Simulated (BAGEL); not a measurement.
# triplet CH5BrSi at 4 levels

Wanted: a comparison of 4 runs (UHF/STO-3G, UHF/3-21G, ROHF/6-31G*, ROHF/cc-pVDZ) of triplet CH5BrSi. 

The calculation is run with BAGEL 1.2.2.

6 further runs of the same task are left out: 3 that didn't finish, 3 set aside as unsound or not needed.

**1. The structure to begin with**

CH5BrSi has 8 atoms, charge 0, and is taken as a triplet. SMILES of the parent species: `C[SiH2]Br`. The shape is that of a PBE0-D4/def2-TZVP optimisation. That shape belongs to the parent species and isn't relaxed for this state.

Bond lengths: C1–Si2 1.858 Å, Si2–Br3 2.229 Å, C1–H4 1.094 Å, C1–H5 1.092 Å, C1–H6 1.092 Å, Si2–H7 1.483 Å, Si2–H8 1.483 Å. Some angles: C1–Si2–Br3 109.7°, C1–Si2–H7 111.7°, C1–Si2–H8 111.7°, Br3–Si2–H7 107.0°, Br3–Si2–H8 107.0°, Si2–C1–H4 109.9°, Si2–C1–H5 110.7°, Si2–C1–H6 110.7°, H7–Si2–H8 109.6°, H4–C1–H5 108.5°.

**2. The energy at UHF/STO-3G (density fitting with qzvpp-jkfit) (run 1)**

Input file input.json:

```json
{ "bagel" : [

{
  "title" : "molecule",
  "basis" : "sto-3g",
  "df_basis" : "qzvpp-jkfit",
  "angstrom" : true,
  "geometry" : [
    { "atom" : "C", "xyz" : [      -0.636100,       0.768700,      -0.155100 ] },
    { "atom" : "Si", "xyz" : [       0.491300,      -0.703900,      -0.042700 ] },
    { "atom" : "Br", "xyz" : [       1.611200,      -0.645500,       1.883500 ] },
    { "atom" : "H", "xyz" : [      -1.187100,       0.744000,      -1.099600 ] },
    { "atom" : "H", "xyz" : [      -0.063700,       1.697300,      -0.112300 ] },
    { "atom" : "H", "xyz" : [      -1.355900,       0.767500,       0.665700 ] },
    { "atom" : "H", "xyz" : [       1.499400,      -0.707000,      -1.130400 ] },
    { "atom" : "H", "xyz" : [      -0.266900,      -1.978200,      -0.065000 ] }
  ]
},

{
  "title" : "uhf",
  "nopen" : 2
},

{
  "title" : "print",
  "file" : "orbitals.molden",
  "orbitals" : true
}

]}
```

The run is started by

```sh
BAGEL_NUM_THREADS=1 BAGEL input.json > input.out
```

Output:

```text
* using 1 threads per process

  ===============================================================
  ===============================================================

  *** Geometry ***

  { "atom" : "C", "xyz" : [     -1.202055,      1.452632,     -0.293097 ] },
  { "atom" : "Si", "xyz" : [      0.928422,     -1.330178,     -0.080691 ] },
  { "atom" : "Br", "xyz" : [      3.044727,     -1.219818,      3.559299 ] },
[... 4 lines of this table left out ...]
  { "atom" : "H", "xyz" : [     -0.504368,     -3.738256,     -0.122832 ] },

  Number of auxiliary basis functions:      559

  Since a DF basis is specified, we compute 2- and 3-index integrals:
    o Being stored without compression. Storage requirement is 0.006 GB

  Number of basis functions:       37
  Number of electrons      :       60

    * METHOD: MOLECULE                             0.27

  *** Open-shell HF ***

  === Nuclear Repulsion ===
   232.7167561413

      * DIIS with orbital gradients will be used.

  === UHF iteration (sto-3g) ===
      0      -2870.18717767          0.01579039           0.08
      1      -2870.29007688          0.01153820           0.08
      2      -2870.32674652          0.00490211           0.08
[... 24 lines of this table left out ...]
     27      -2870.35240564          0.00000001           0.08
    * SCF iteration converged.

    * S^2 (UHF) is 2.0023

    * Permanent dipole moment:
           (   -0.472720,    -0.014905,    -0.801686) a.u.

    * METHOD: UHF                                  2.28

    * METHOD: PRINT                                0.00

  ===============================================================
```

Run time: 2.7 s. Hardware: 1 thread of Intel Xeon 6975P-C (Granite Rapids), shared host; peak memory 0.085 GiB.

**3. The energy at UHF/3-21G (density fitting with qzvpp-jkfit) (run 2)**

Input file input.json:

```json
{ "bagel": [

{
  "title": "molecule",
  "basis": "3-21g",
  "df_basis": "qzvpp-jkfit",
  "angstrom": true,
  "geometry": [
    { "atom": "C", "xyz": [      -0.636100,       0.768700,      -0.155100 ] },
    { "atom": "Si", "xyz": [       0.491300,      -0.703900,      -0.042700 ] },
    { "atom": "Br", "xyz": [       1.611200,      -0.645500,       1.883500 ] },
    { "atom": "H", "xyz": [      -1.187100,       0.744000,      -1.099600 ] },
    { "atom": "H", "xyz": [      -0.063700,       1.697300,      -0.112300 ] },
    { "atom": "H", "xyz": [      -1.355900,       0.767500,       0.665700 ] },
    { "atom": "H", "xyz": [       1.499400,      -0.707000,      -1.130400 ] },
    { "atom": "H", "xyz": [      -0.266900,      -1.978200,      -0.065000 ] }
  ]
},

{ "title": "uhf", "charge": 0, "nopen": 2 },

{ "title": "print", "file": "orbitals.molden", "orbitals": true }

]}
```

The run is started by

```sh
BAGEL_NUM_THREADS=1 BAGEL input.json > input.out
```

Output:

```text
* using 1 threads per process

  ===============================================================
  ===============================================================

  *** Geometry ***

  { "atom" : "C", "xyz" : [     -1.202055,      1.452632,     -0.293097 ] },
  { "atom" : "Si", "xyz" : [      0.928422,     -1.330178,     -0.080691 ] },
  { "atom" : "Br", "xyz" : [      3.044727,     -1.219818,      3.559299 ] },
[... 4 lines of this table left out ...]
  { "atom" : "H", "xyz" : [     -0.504368,     -3.738256,     -0.122832 ] },

  Number of auxiliary basis functions:      559

  Since a DF basis is specified, we compute 2- and 3-index integrals:
    o Being stored without compression. Storage requirement is 0.013 GB

  Number of basis functions:       54
  Number of electrons      :       60

    * METHOD: MOLECULE                             0.30

  *** Open-shell HF ***

  === Nuclear Repulsion ===
   232.7167561413

      * DIIS with orbital gradients will be used.

  === UHF iteration (3-21g) ===
      0      -2887.67903179          0.02612018           0.13
      1      -2887.75188587          0.00933392           0.13
      2      -2887.77069262          0.00495753           0.13
[... 26 lines of this table left out ...]
     29      -2887.78904719          0.00000001           0.11
    * SCF iteration converged.

    * S^2 (UHF) is 2.0067

    * Permanent dipole moment:
           (   -0.415844,    -0.227733,    -0.961021) a.u.

    * METHOD: UHF                                  3.82

    * METHOD: PRINT                                0.00

  ===============================================================
```

Wall time 4.5 s (1 thread of Intel Xeon 6975P-C (Granite Rapids), shared host); peak memory 0.1 GiB.

Run 3 isn't shown in full; the table further down has it.

**4. The energy at ROHF/cc-pVDZ (density fitting with qzvpp-jkfit) (run 4)**

Input file input.json:

```json
{ "bagel" : [

{
  "title" : "molecule",
  "basis" : "cc-pvdz.json",
  "df_basis" : "qzvpp-jkfit",
  "angstrom" : "true",
  "geometry" : [
    { "atom" : "C", "xyz" : [      -0.636100,       0.768700,      -0.155100 ] },
    { "atom" : "Si", "xyz" : [       0.491300,      -0.703900,      -0.042700 ] },
    { "atom" : "Br", "xyz" : [       1.611200,      -0.645500,       1.883500 ] },
    { "atom" : "H", "xyz" : [      -1.187100,       0.744000,      -1.099600 ] },
    { "atom" : "H", "xyz" : [      -0.063700,       1.697300,      -0.112300 ] },
    { "atom" : "H", "xyz" : [      -1.355900,       0.767500,       0.665700 ] },
    { "atom" : "H", "xyz" : [       1.499400,      -0.707000,      -1.130400 ] },
    { "atom" : "H", "xyz" : [      -0.266900,      -1.978200,      -0.065000 ] }
  ]
},

{ "title" : "rohf", "nopen" : 2 },

{ "title" : "print", "file" : "orbitals.molden", "orbitals" : "true" }

]}
```

The basis set cc-pVDZ is read from a file made from the Basis Set Exchange's data (not shown).

The run is started by

```sh
BAGEL_NUM_THREADS=1 BAGEL input.json > input.out
```

Output:

```text
* using 1 threads per process

  ===============================================================
  ===============================================================

  *** Geometry ***

  { "atom" : "C", "xyz" : [     -1.202055,      1.452632,     -0.293097 ] },
  { "atom" : "Si", "xyz" : [      0.928422,     -1.330178,     -0.080691 ] },
  { "atom" : "Br", "xyz" : [      3.044727,     -1.219818,      3.559299 ] },
[... 4 lines of this table left out ...]
  { "atom" : "H", "xyz" : [     -0.504368,     -3.738256,     -0.122832 ] },

  Number of auxiliary basis functions:      559

  Since a DF basis is specified, we compute 2- and 3-index integrals:
    o Being stored without compression. Storage requirement is 0.032 GB

  Number of basis functions:       84
  Number of electrons      :       60

    * METHOD: MOLECULE                             0.35

  *** Open-shell HF ***

  === Nuclear Repulsion ===
   232.7167561413

      * DIIS with orbital gradients will be used.

  === ROHF iteration (cc-pvdz.json) ===
      0      -2901.74770275          0.02537674           0.21
      1      -2901.84755344          0.01199471           0.22
      2      -2901.87161176          0.00582955           0.22
[... 16 lines of this table left out ...]
     19      -2901.88632511          0.00000001           0.21
    * SCF iteration converged.

    * S^2 (ROHF) is 2.0000

    * Permanent dipole moment:
           (   -0.347223,    -0.278378,    -0.907661) a.u.

    * METHOD: ROHF                                 4.43

    * METHOD: PRINT                                0.01

  ===============================================================
```

Run time: 5.1 s. Hardware: 1 thread of Intel Xeon 6975P-C (Granite Rapids), shared host; peak memory 0.15 GiB.

**5. Overview of the runs**

```csv
run,level,energy (Eh),dipole moment (D),⟨S²⟩,wall time
1,UHF/STO-3G (density fitting with qzvpp-jkfit),-2870.352406,2.37,2.002,2.7 s
2,UHF/3-21G (density fitting with qzvpp-jkfit),-2887.789047,2.72,2.007,4.5 s
3,"ROHF/6-31G* (density fitting with qzvpp-jkfit, spherical functions)",-2901.585524,2.39,2.000,4.8 s
4,ROHF/cc-pVDZ (density fitting with qzvpp-jkfit),-2901.886325,2.57,2.000,5.1 s
```

**6. Summary of results**

```
            quantity           value
 run 4: total energy  -2901.88633 Eh
run 4: dipole moment          2.57 D
         run 4: ⟨S²⟩           2.000
```

What this shows: The dipole moment (its size) runs from 2.37 D (UHF/STO-3G) to 2.72 D (UHF/3-21G). In run 1 the basis is minimal, so the values are rough. All runs together took 17 s, the longest 5.1 s.
